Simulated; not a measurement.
# CaZr2N2: from a guess to a relaxed structure, part 4 of 4

The task: take a trial cell of CaZr2N2 to zero force and stress, then test the end with a random kick.

DFT PBE, scalar-relativistic, plane waves, PAW. The steps go on from the part before.

## 8. Kicked and relaxed without symmetry

Atoms are moved at random (σ = 0.15 Å a coordinate) and the cell is strained at random (σ = 1.5 % a component).

The input, input.yaml:

```yaml
crystal:
  lattice:
    - [3.5179889399, 0.0145326973, -0.0235629371]
    - [0.02517137, 6.1204020243, -0.0007765557]
    - [-0.0609096446, -0.0011589605, 8.9865305618]
  atoms:
    - { symbol: Ca, position: [0.5100706177, 0.1424425366, 0.5053833849] }
    - { symbol: Ca, position: [0.9397268284, 0.6831590895, 0.5239520868] }
    - { symbol: Zr, position: [1.0780502119, -0.007001454, 0.8442676083] }
    - { symbol: Zr, position: [0.4624655434, 0.4641108167, 0.8122620213] }
    - { symbol: Zr, position: [0.9502381475, 0.0196619697, 0.1777235913] }
    - { symbol: Zr, position: [0.5225186934, 0.5227617004, 0.1564764697] }
    - { symbol: "N", position: [0.4738340818, 0.1823446155, 0.7542509723] }
    - { symbol: "N", position: [1.0251047007, 0.6720837125, 0.7649580374] }
    - { symbol: "N", position: [0.5068059702, 0.1517405, 0.2483453373] }
    - { symbol: "N", position: [1.031185205, 0.6686965131, 0.2123804907] }
basis:
  ecutwfc: 420
kpoints:
  mp_grid: { grid: [6, 4, 4] }
hamiltonian:
  xc: pbe
scf:
  occupations: { method: gaussian, width: 0.2 }
  lower_state_search: "off"
output:
  forces: true
  stress: true
  eigenvalues: true
relax:
  adjacent_minimum: "off"
  f_tol: 0.025
  max_steps: 60
  cell: { stress_tol: 0.25 }
```

The run is started by

```sh
$ dft run input.yaml --threads 1 --pin off --max-ram 2560MiB --backend cpu --events-out ev --progress --plain --runs-dir out
```

The program printed:

```text
Warning: RAYON_NUM_THREADS=1 ignored (pool sized by the plan → 1); use --threads N
Engine: dft, x86_64-unknown-linux-gnu
Pseudopotentials: kind: paw
Pseudopotential: Ca, paw, valence charge 10, recommended cutoff 420 eV (normal), Ca.paw
Pseudopotential: Zr, paw, valence charge 12, recommended cutoff 420 eV (normal), Zr.paw
Pseudopotential: N, paw, valence charge 5, recommended cutoff 420 eV (normal), N.paw
Functional definition: PBE
  parameter kappa = 0.804
  parameter beta = 0.06672455060314922
  exchange = pbe_x(kappa = kappa, mu = beta*pi^2/3)
  correlation = pbe_c(beta = beta)
Crystal: 10 atoms, lattice volume = 193.481 Å³
Basis set: ecut = 420 eV, 3763 PW (Γ), exchange–correlation on 48×90×128 points (8 copies of the dense FFT grid, shifted against one another)
Bands: 54, of which v1, the nominal top of the filled ones, is band 44 counted from 1 (43 counted from 0)
Symmetry: 1 space group operations
Space group: P1 (ITA 1), of the structure as read, at distance tolerance 5.8e-5 Å
k-points: 52 of 96 (time reversal used)
Non-local potential: Ca, projectors of the file, l = 0: 3, l = 1: 2, l = 2: 2
Non-local potential: Zr, projectors of the file, l = 0: 3, l = 1: 2, l = 2: 2, l = 3: 2
Non-local potential: N, projectors of the file, l = 0: 2, l = 1: 2, l = 2: 1
PAW form: soft (Blöchl's): semilocal exchange-correlation on the pseudo side does not see the compensation charge
PAW one-centre angular grid: Ca, 110 points (default); XC on 64 Gauss nodes
PAW one-centre angular grid: Zr, 590 points (default); XC on 64 Gauss nodes
PAW one-centre angular grid: N, 110 points (default); XC on 64 Gauss nodes
Initial density: superposition of atomic densities (neutral atoms: chi_scale 0, normalization atom), corrected by the library's trained network
Initial wavefunctions: pseudopotential atomic-orbital guess
Functional: x = pbe(κ = 0.804, μ = 0.2195149727645171), c = pbe(β = 0.06672455060314922)
SCF iter   1: F=—  HF=-21911.924087 eV  |F-HF|=—  |Δ(HF+E_count)|=         —  Δρ=6.85e-3  dr2=4.81e-1  ethr=1.77e-3  ⟨swp⟩=9.8  Hψ=13612  notcnv=0
preconditioner: auto → Kerker (q_TF=auto, 2.393 Å⁻¹)  [metal: Δε(μ)=0.190 eV  Ē_g=6.744 eV  σ=0.200 eV  W_gap=0.50  n_scr=48 (ndim 8)  ℏωp=16.9 eV  f_vac=0.000  D(μ)=2.41/eV (n_scr^D=10)]
SCF iter   2: F=—  HF=-21911.897655 eV  |F-HF|=—  |Δ(HF+E_count)|=   2.64e-2  Δρ=3.78e-3  dr2=1.29e-1  ethr=5.46e-4  ⟨swp⟩=1.0  Hψ=3276  notcnv=0  defer=1
SCF iter   3: F=—  HF=-21911.887234 eV  |F-HF|=—  |Δ(HF+E_count)|=   1.04e-2  Δρ=2.40e-3  dr2=2.75e-2  ethr=1.46e-4  ⟨swp⟩=2.1  Hψ=3128  notcnv=0  defer=1
SCF iter   4: F=—  HF=-21911.883607 eV  |F-HF|=—  |Δ(HF+E_count)|=   3.63e-3  Δρ=8.04e-4  dr2=2.51e-3  ethr=3.12e-5  ⟨swp⟩=2.0  Hψ=3642  notcnv=0  defer=1
SCF iter   5: F=—  HF=-21911.883112 eV  |F-HF|=—  |Δ(HF+E_count)|=   4.95e-4  Δρ=2.76e-4  dr2=2.84e-4  ethr=2.85e-6  ⟨swp⟩=2.0  Hψ=3555  notcnv=0  defer=1
SCF iter   6: F=—  HF=-21911.883086 eV  |F-HF|=—  |Δ(HF+E_count)|=   2.62e-5  Δρ=1.08e-4  dr2=3.55e-5  ethr=3.23e-7  ⟨swp⟩=2.0  Hψ=3509  notcnv=0  defer=1
SCF iter   7: F=—  HF=-21911.883298 eV  |F-HF|=—  |Δ(HF+E_count)|=   2.12e-4  Δρ=7.36e-5  dr2=1.26e-5  ethr=4.04e-8  ⟨swp⟩=2.0  Hψ=3898  notcnv=0  defer=1
SCF iter   8: F=—  HF=-21911.883297 eV  |F-HF|=—  |Δ(HF+E_count)|=   1.44e-6  Δρ=1.68e-5  dr2=8.57e-7  ethr=1.43e-8  ⟨swp⟩=2.0  Hψ=3725  notcnv=0  defer=1
SCF iter   9: F=-21911.883297 eV  HF=-21911.883297 eV  |F-HF|=2.93e-8  |Δ(HF+E_count)|=   1.16e-7  Δρ=5.18e-6  dr2=9.67e-8  ethr=1.14e-10  ⟨swp⟩=9.1  Hψ=12236  notcnv=0
SCF 1 converged in 9 iterations: F = -21911.883297 eV  dr2 = 9.67e-8
relax step   1: F+E_penalty+E_count = -21911.88329682 eV  Δ(F+E_penalty+E_count) = +0.000e0 eV  max|allowed force component| = 6.656e0 eV/Å  Δτ_max = 0.0000 Å  P = +7.145 GPa  Ω = 193.481 Å³  (9 SCF iters, dr2 threshold 1.00e-7 eV, accepted)
Crystal: 10 atoms, lattice volume = 196.827 Å³
Basis set: ecut = 420 eV, 3839 PW (Γ), exchange–correlation on 48×90×128 points (8 copies of the dense FFT grid, shifted against one another)
Initial density: handed on by an earlier stage of this run
Initial wavefunctions: those handed on with the density
iter 1 solved again at ethr=2.98e-3 eV; its pass at ethr=3.10e-3 eV (dr2=2.62e0 eV) is discarded
SCF iter   1: F=—  HF=-21914.464047 eV  |F-HF|=—  |Δ(HF+E_count)|=         —  Δρ=2.33e-2  dr2=2.70e0  ethr=2.98e-3  ⟨swp⟩=1.0  Hψ=14300  notcnv=0
preconditioner: auto → Kerker (q_TF=auto, 2.386 Å⁻¹)  [metal: Δε(μ)=0.075 eV  Ē_g=6.737 eV  σ=0.200 eV  W_gap=0.21  n_scr=48 (ndim 8)  ℏωp=16.7 eV  f_vac=0.000  D(μ)=3.81/eV (n_scr^D=16)]
SCF iter   2: F=—  HF=-21914.163459 eV  |F-HF|=—  |Δ(HF+E_count)|=   3.01e-1  Δρ=1.11e-2  dr2=6.96e-1  ethr=2.98e-3  ⟨swp⟩=1.6  Hψ=2977  notcnv=0
SCF iter   3: F=—  HF=-21914.068830 eV  |F-HF|=—  |Δ(HF+E_count)|=   9.46e-2  Δρ=5.49e-3  dr2=1.07e-1  ethr=7.91e-4  ⟨swp⟩=2.1  Hψ=3772  notcnv=0  defer=10
SCF iter   4: F=—  HF=-21914.050420 eV  |F-HF|=—  |Δ(HF+E_count)|=   1.84e-2  Δρ=1.56e-3  dr2=1.15e-2  ethr=1.21e-4  ⟨swp⟩=2.0  Hψ=3716  notcnv=0  defer=10
SCF iter   5: F=—  HF=-21914.048482 eV  |F-HF|=—  |Δ(HF+E_count)|=   1.94e-3  Δρ=5.86e-4  dr2=1.47e-3  ethr=1.31e-5  ⟨swp⟩=2.6  Hψ=3823  notcnv=0  defer=10
SCF iter   6: F=—  HF=-21914.048440 eV  |F-HF|=—  |Δ(HF+E_count)|=   4.15e-5  Δρ=3.62e-4  dr2=3.43e-4  ethr=1.67e-6  ⟨swp⟩=2.0  Hψ=3597  notcnv=0  defer=10
SCF iter   7: F=—  HF=-21914.048587 eV  |F-HF|=—  |Δ(HF+E_count)|=   1.47e-4  Δρ=1.64e-4  dr2=6.87e-5  ethr=3.90e-7  ⟨swp⟩=2.0  Hψ=3824  notcnv=0  defer=33
SCF iter   8: F=—  HF=-21914.048582 eV  |F-HF|=—  |Δ(HF+E_count)|=   5.24e-6  Δρ=4.48e-5  dr2=5.71e-6  ethr=7.80e-8  ⟨swp⟩=2.0  Hψ=3694  notcnv=0  defer=33
SCF iter   9: F=-21914.048583 eV  HF=-21914.048583 eV  |F-HF|=4.35e-8  |Δ(HF+E_count)|=   1.36e-6  Δρ=1.43e-5  dr2=5.75e-7  ethr=1.14e-9  ⟨swp⟩=10.5  Hψ=12364  notcnv=0
SCF 2 converged in 9 iterations: F = -21914.048583 eV  dr2 = 5.75e-7
relax step   2: F+E_penalty+E_count = -21914.04858339 eV  Δ(F+E_penalty+E_count) = -2.165e0 eV  max|allowed force component| = 2.330e0 eV/Å  Δτ_max = 0.1947 Å  P = +1.203 GPa  Ω = 196.827 Å³  energy of the carried Pulay correction = -4.297e-3 eV  (9 SCF iters, dr2 threshold 1.00e-6 eV, accepted)
Crystal: 10 atoms, lattice volume = 196.208 Å³
iter 1 solved again at ethr=1.20e-3 eV; its pass at ethr=3.10e-3 eV (dr2=1.06e0 eV) is discarded
SCF iter   1: F=—  HF=-21914.944766 eV  |F-HF|=—  |Δ(HF+E_count)|=         —  Δρ=1.87e-2  dr2=1.05e0  ethr=1.20e-3  ⟨swp⟩=1.0  Hψ=14390  notcnv=0
preconditioner: auto → Kerker (q_TF=auto, 2.387 Å⁻¹)  [metal: Δε(μ)=0.043 eV  Ē_g=6.840 eV  σ=0.200 eV  W_gap=0.12  n_scr=48 (ndim 8)  ℏωp=16.8 eV  f_vac=0.000  D(μ)=3.35/eV (n_scr^D=14)]
SCF iter   2: F=—  HF=-21914.812578 eV  |F-HF|=—  |Δ(HF+E_count)|=   1.32e-1  Δρ=9.99e-3  dr2=2.93e-1  ethr=1.19e-3  ⟨swp⟩=1.0  Hψ=2808  notcnv=0
SCF iter   3: F=—  HF=-21914.765498 eV  |F-HF|=—  |Δ(HF+E_count)|=   4.71e-2  Δρ=3.95e-3  dr2=5.27e-2  ethr=3.33e-4  ⟨swp⟩=2.0  Hψ=3715  notcnv=0
SCF iter   4: F=—  HF=-21914.756949 eV  |F-HF|=—  |Δ(HF+E_count)|=   8.55e-3  Δρ=1.20e-3  dr2=5.15e-3  ethr=5.99e-5  ⟨swp⟩=2.0  Hψ=3803  notcnv=0
SCF iter   5: F=—  HF=-21914.756347 eV  |F-HF|=—  |Δ(HF+E_count)|=   6.02e-4  Δρ=4.37e-4  dr2=6.28e-4  ethr=5.85e-6  ⟨swp⟩=2.2  Hψ=3722  notcnv=0
SCF iter   6: F=—  HF=-21914.756365 eV  |F-HF|=—  |Δ(HF+E_count)|=   1.84e-5  Δρ=1.67e-4  dr2=7.61e-5  ethr=7.14e-7  ⟨swp⟩=2.0  Hψ=3629  notcnv=0
SCF iter   7: F=—  HF=-21914.756369 eV  |F-HF|=—  |Δ(HF+E_count)|=   3.59e-6  Δρ=1.28e-4  dr2=3.76e-5  ethr=8.65e-8  ⟨swp⟩=2.0  Hψ=3821  notcnv=0
SCF iter   8: F=—  HF=-21914.756364 eV  |F-HF|=—  |Δ(HF+E_count)|=   4.95e-6  Δρ=2.57e-5  dr2=1.69e-6  ethr=4.27e-8  ⟨swp⟩=2.0  Hψ=3794  notcnv=0
SCF iter   9: F=-21914.756364 eV  HF=-21914.756364 eV  |F-HF|=4.38e-8  |Δ(HF+E_count)|=   3.84e-7  Δρ=7.79e-6  dr2=1.54e-7  ethr=1.14e-9  ⟨swp⟩=7.5  Hψ=10938  notcnv=0
SCF 3 converged in 9 iterations: F = -21914.756364 eV  dr2 = 1.54e-7
relax step   3: F+E_penalty+E_count = -21914.75636415 eV  Δ(F+E_penalty+E_count) = -7.078e-1 eV  max|allowed force component| = 1.061e-1 eV/Å  Δτ_max = 0.1949 Å  P = -0.151 GPa  Ω = 196.208 Å³  energy of the carried Pulay correction = -3.507e-3 eV  (9 SCF iters, dr2 threshold 1.00e-6 eV, accepted)
[... 11 lines left out ...]
relax step   4: F+E_penalty+E_count = -21914.77363272 eV  Δ(F+E_penalty+E_count) = -1.727e-2 eV  max|allowed force component| = 6.997e-2 eV/Å  Δτ_max = 0.0868 Å  P = +0.036 GPa  Ω = 194.840 Å³  energy of the carried Pulay correction = -1.754e-3 eV  (6 SCF iters, dr2 threshold 1.00e-6 eV, accepted)
Crystal: 10 atoms, lattice volume = 193.060 Å³
Basis set: ecut = 420 eV, 3761 PW (Γ), exchange–correlation on 48×90×128 points (8 copies of the dense FFT grid, shifted against one another)
iter 1 solved again at ethr=2.58e-4 eV; its pass at ethr=3.10e-3 eV (dr2=2.27e-1 eV) is discarded
SCF iter   1: F=—  HF=-21914.758953 eV  |F-HF|=—  |Δ(HF+E_count)|=         —  Δρ=1.74e-2  dr2=2.26e-1  ethr=2.58e-4  ⟨swp⟩=1.1  Hψ=15247  notcnv=0
preconditioner: auto → Kerker (q_TF=auto, 2.393 Å⁻¹)  [metal: Δε(μ)=0.098 eV  Ē_g=6.833 eV  σ=0.200 eV  W_gap=0.27  n_scr=48 (ndim 8)  ℏωp=16.9 eV  f_vac=0.000  D(μ)=3.14/eV (n_scr^D=12)]
SCF iter   2: F=—  HF=-21914.766281 eV  |F-HF|=—  |Δ(HF+E_count)|=   7.33e-3  Δρ=9.89e-3  dr2=8.47e-2  ethr=2.57e-4  ⟨swp⟩=1.0  Hψ=2808  notcnv=0
SCF iter   3: F=—  HF=-21914.772672 eV  |F-HF|=—  |Δ(HF+E_count)|=   6.39e-3  Δρ=1.08e-3  dr2=2.48e-3  ethr=9.63e-5  ⟨swp⟩=2.5  Hψ=4321  notcnv=0
SCF iter   4: F=—  HF=-21914.772827 eV  |F-HF|=—  |Δ(HF+E_count)|=   1.55e-4  Δρ=7.31e-4  dr2=1.15e-3  ethr=2.82e-6  ⟨swp⟩=2.0  Hψ=3845  notcnv=0
SCF iter   5: F=—  HF=-21914.772667 eV  |F-HF|=—  |Δ(HF+E_count)|=   1.60e-4  Δρ=1.72e-4  dr2=5.90e-5  ethr=1.30e-6  ⟨swp⟩=2.0  Hψ=3759  notcnv=0
SCF iter   6: F=—  HF=-21914.772689 eV  |F-HF|=—  |Δ(HF+E_count)|=   2.19e-5  Δρ=4.24e-5  dr2=4.20e-6  ethr=6.71e-8  ⟨swp⟩=2.0  Hψ=3828  notcnv=0
SCF iter   7: F=—  HF=-21914.772691 eV  |F-HF|=—  |Δ(HF+E_count)|=   1.72e-6  Δρ=1.56e-5  dr2=6.02e-7  ethr=4.78e-9  ⟨swp⟩=2.0  Hψ=4108  notcnv=0
SCF iter   8: F=—  HF=-21914.772691 eV  |F-HF|=—  |Δ(HF+E_count)|=   1.34e-7  Δρ=1.22e-5  dr2=3.38e-7  ethr=3.48e-10  ⟨swp⟩=6.1  Hψ=10896  notcnv=0
SCF iter   9: F=-21914.772691 eV  HF=-21914.772691 eV  |F-HF|=6.88e-10  |Δ(HF+E_count)|=   4.89e-8  Δρ=2.74e-6  dr2=1.43e-8  ethr=3.48e-10  ⟨swp⟩=4.0  Hψ=7023  notcnv=0
SCF 5 converged in 9 iterations: F = -21914.772691 eV  dr2 = 1.43e-8
relax step   5: F+E_penalty+E_count = -21914.77269099 eV  Δ(F+E_penalty+E_count) = +9.417e-4 eV  max|allowed force component| = 2.152e-1 eV/Å  Δτ_max = 0.1951 Å  P = -0.020 GPa  Ω = 193.060 Å³  energy of the carried Pulay correction = +5.465e-4 eV  (9 SCF iters, dr2 threshold 3.06e-7 eV, rejected (line search))
Crystal: 10 atoms, lattice volume = 193.994 Å³
Basis set: ecut = 420 eV, 3781 PW (Γ), exchange–correlation on 48×90×128 points (8 copies of the dense FFT grid, shifted against one another)
```

Wall time 9.3 min (1 thread of Intel Xeon at 2.50GHz (Skylake/Cascade Lake), shared host).

Time ran out before the run ended; nothing from it is used below.

## 9. Results

The summary covers parts 1 to 4. Changes of volume or cell count from the first structure of part 1.

```
                                                              quantity                                                                       value
                                symmetry at the end (tolerance 0.05 Å)                                                 space group P-6m2 (No. 187)
                                                     conventional cell  a = 3.522 Å, b = 3.522 Å, c = 9.104 Å, α = 90.00°, β = 90.00°, γ = 120.00°
                                                                volume                                                               19.56 Å³/atom
energy over the elements (uncorrected; H, N, O, F and Cl as molecules)                                                               -0.96 eV/atom
                                                       gap on the mesh                                                                none (metal)
```

**Reading.** The space group P-6m2 (No. 187) is kept, and the volume per atom grows by 8.9 % from the first guess. A negative formation energy is needed for stability but isn't enough; other structures and compounds were not set against it here. No finished test with a distortion of lower symmetry is shown, so the end may be a saddle point.

Counted by bands, a gap of 0.02 to 0.03 eV stays open on the mesh in 2 runs that read as metallic: the smearing reaches across it.
